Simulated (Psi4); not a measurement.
# UMP2/def2-TZVPD (density fitting with def2-universal-jkfit, core potential, density fitting for correlation, sweep point 3) run of InH2 (SMILES [InH2])

Aim: the vertical ionisation energy of InH2 at UMP2/def2-TZVPD (density fitting with def2-universal-jkfit, core potential, density fitting for correlation, sweep point 3), from 2 runs. 

The results are computed with Psi4 1.11.

2 further runs of the same task are left out: 2 set aside as unsound or not needed.

## (1) The system as given

InH2 has 3 atoms, charge 0, and is taken as a doublet. SMILES: `[InH2]`. The shape is that of a PBE0-D4/def2-TZVP optimisation.

Bond lengths: In1–H2 1.758 Å, In1–H3 1.758 Å. Angles: H2–In1–H3 120.6°.

## (2) The energy at UMP2/def2-TZVPD (density fitting with def2-universal-jkfit, core potential, density fitting for correlation, sweep point 3)

input.inp

```
memory 1.6 GB

molecule {
  0 2
  In     0.72678867    -0.80388949     0.28308097
  H      1.30636767     2.39125944     0.98568115
  H     -2.05394332    -1.70982420    -1.29389548
  units bohr
  symmetry c1
}

set basis def2-TZVPD
set reference uhf
set puream true
set scf_type df
set num_frozen_docc 4
set df_basis_scf def2-universal-jkfit
set maxiter 150

energy("mp2")
print_variables()
```

On the command line:

```console
$ psi4 -i input.inp -o input.out -n 1
```

input.out:

```text
[...]
    !!!  WARNING: ECP capability is in beta. Please check occupations closely.  !!!
[...]
  Running in c1 symmetry.
[...]
  Nuclear repulsion =   12.814194973493310
[...]
  Multiplicity = 2
[...]
  Nalpha       = 12
  Nbeta        = 11
[...]
    Number of basis functions: 74
[...]
   @DF-UHF iter   1:  -190.27282263653393   -1.01777e+00   4.70717e-03 ADIIS/DIIS
[...]
   @DF-UHF iter  14:  -190.32563315742303   -1.27329e-11   8.04094e-09 DIIS
[...]
   @S^2 Observed:                7.584761559E-01
[...]
    Orbital Energies [Eh]
    ---------------------
    Alpha Occupied:
       1A     -5.384772     2A     -3.643958     3A     -3.638508
       4A     -3.633076     5A     -1.031753     6A     -1.027382
       7A     -1.022951     8A     -1.022877     9A     -1.018051
      10A     -0.549256    11A     -0.419805    12A     -0.285031
    Alpha Virtual:
      13A      0.007718    14A      0.044012    15A      0.081000
      16A      0.082458    17A      0.094538    18A      0.095322
      19A      0.096312    20A      0.104228    21A      0.110053
      22A      0.142096    23A      0.193875    24A      0.222967
      25A      0.246622    26A      0.288792    27A      0.299214
[...]
  @DF-UHF Final Energy:  -190.32563315742303
   => Energetics <=
    Nuclear Repulsion Energy =             12.8141949734933096
    One-Electron Energy =                -361.3112934861447911
    Two-Electron Energy =                 158.1714653552284346
    Total Energy =                       -190.3256331574230273
  UHF NO Occupations:
  HONO-2 :   10  A 1.9986264
  HONO-1 :   11  A 1.9975607
[...]
 Multipole Moments:
 ------------------------------------------------------------------------------------
     Multipole            Electronic (a.u.)      Nuclear  (a.u.)        Total (a.u.)
 ------------------------------------------------------------------------------------
 L = 1.  Multiply by 2.5417464519 to convert [e a0] to [Debye]
 Dipole X            :          2.0317271           -1.8881271            0.1436000
 Dipole Y            :         -1.9867145            1.8464449           -0.1402696
 Dipole Z            :          0.0000021           -0.0000000            0.0000021
 Magnitude           :                                                    0.2007399
[...]
```

It took 2 s on 1 thread of Intel Xeon Platinum 8488C (Sapphire Rapids), shared host; peak memory 0.2 GiB.

## (3) The singlet cation at the same level

input.inp

```
memory 1.6 GB

molecule geom {
  1 1
  In     0.72678867    -0.80388949     0.28308097
  H      1.30636767     2.39125944     0.98568115
  H     -2.05394332    -1.70982420    -1.29389548
  units au
  symmetry c1
}

set {
  reference       rhf
  puream          true
  scf_type        df
  num_frozen_docc 4
  df_basis_scf    def2-universal-jkfit
}

energy("mp2/def2-TZVPD")
```

On the command line:

```console
$ psi4 -n 1 input.inp input.out
```

input.out:

```text
[...]
    !!!  WARNING: ECP capability is in beta. Please check occupations closely.  !!!
[...]
  Running in c1 symmetry.
[...]
  Nuclear repulsion =   12.814194973493310
[...]
  Multiplicity = 1
[...]
  Nalpha       = 11
  Nbeta        = 11
[...]
    Number of basis functions: 74
[...]
   @DF-RHF iter   1:  -190.02311241818151   -7.68055e-01   4.18542e-03 ADIIS/DIIS
[...]
   @DF-RHF iter   9:  -190.05870735514151   -1.64277e-11   6.70208e-09 DIIS
[...]
    Orbital Energies [Eh]
    ---------------------
    Doubly Occupied:
       1A     -5.667795     2A     -3.926563     3A     -3.925157
       4A     -3.915424     5A     -1.313720     6A     -1.313038
       7A     -1.306271     8A     -1.301376     9A     -1.299570
      10A     -0.765631    11A     -0.634908
[...]
  @DF-RHF Final Energy:  -190.05870735514151
   => Energetics <=
    Nuclear Repulsion Energy =             12.8141949734933096
    One-Electron Energy =                -355.0068958460182671
    Two-Electron Energy =                 152.1339935173834306
    Total Energy =                       -190.0587073551415074
[...]
 Multipole Moments:
 ------------------------------------------------------------------------------------
     Multipole            Electronic (a.u.)      Nuclear  (a.u.)        Total (a.u.)
 ------------------------------------------------------------------------------------
 L = 1.  Multiply by 2.5417464519 to convert [e a0] to [Debye]
 Dipole X            :          2.4012137           -1.8881271            0.5130866
 Dipole Y            :         -2.3482244            1.8464449           -0.5017795
 Dipole Z            :          0.0000000           -0.0000000            0.0000000
 Magnitude           :                                                    0.7176632
[...]
```

Wall time 2 s (1 thread of Intel Xeon Platinum 8488C (Sapphire Rapids), shared host); peak memory 0.2 GiB.

## (4) Outcome

Level: UMP2/def2-TZVPD (density fitting with def2-universal-jkfit, core potential, density fitting for correlation, sweep point 3), 4 core orbitals frozen.

```
                                                                quantity          value
                                              doublet InH2: total energy  -190.59635 Eh
doublet InH2: HOMO energy (Hartree–Fock orbitals) (highest over α and β)       -7.76 eV
 doublet InH2: LUMO energy (Hartree–Fock orbitals) (lowest over α and β)        0.21 eV
               doublet InH2: correlation energy (4 core orbitals frozen)     -270.7 mEh
                         doublet InH2: ⟨S²⟩ of the reference determinant          0.758
                                            singlet cation: total energy  -190.31829 Eh
                     singlet cation: HOMO energy (Hartree–Fock orbitals)      -17.28 eV
                     singlet cation: LUMO energy (Hartree–Fock orbitals)       -6.79 eV
                   singlet cation: HOMO–LUMO gap (Hartree–Fock orbitals)       10.49 eV
             singlet cation: correlation energy (4 core orbitals frozen)     -259.6 mEh
                      vertical ionisation energy (to the singlet cation)       7.566 eV
```

**Reading.** The vertical ionisation energy comes to 7.57 eV (730 kJ/mol). 
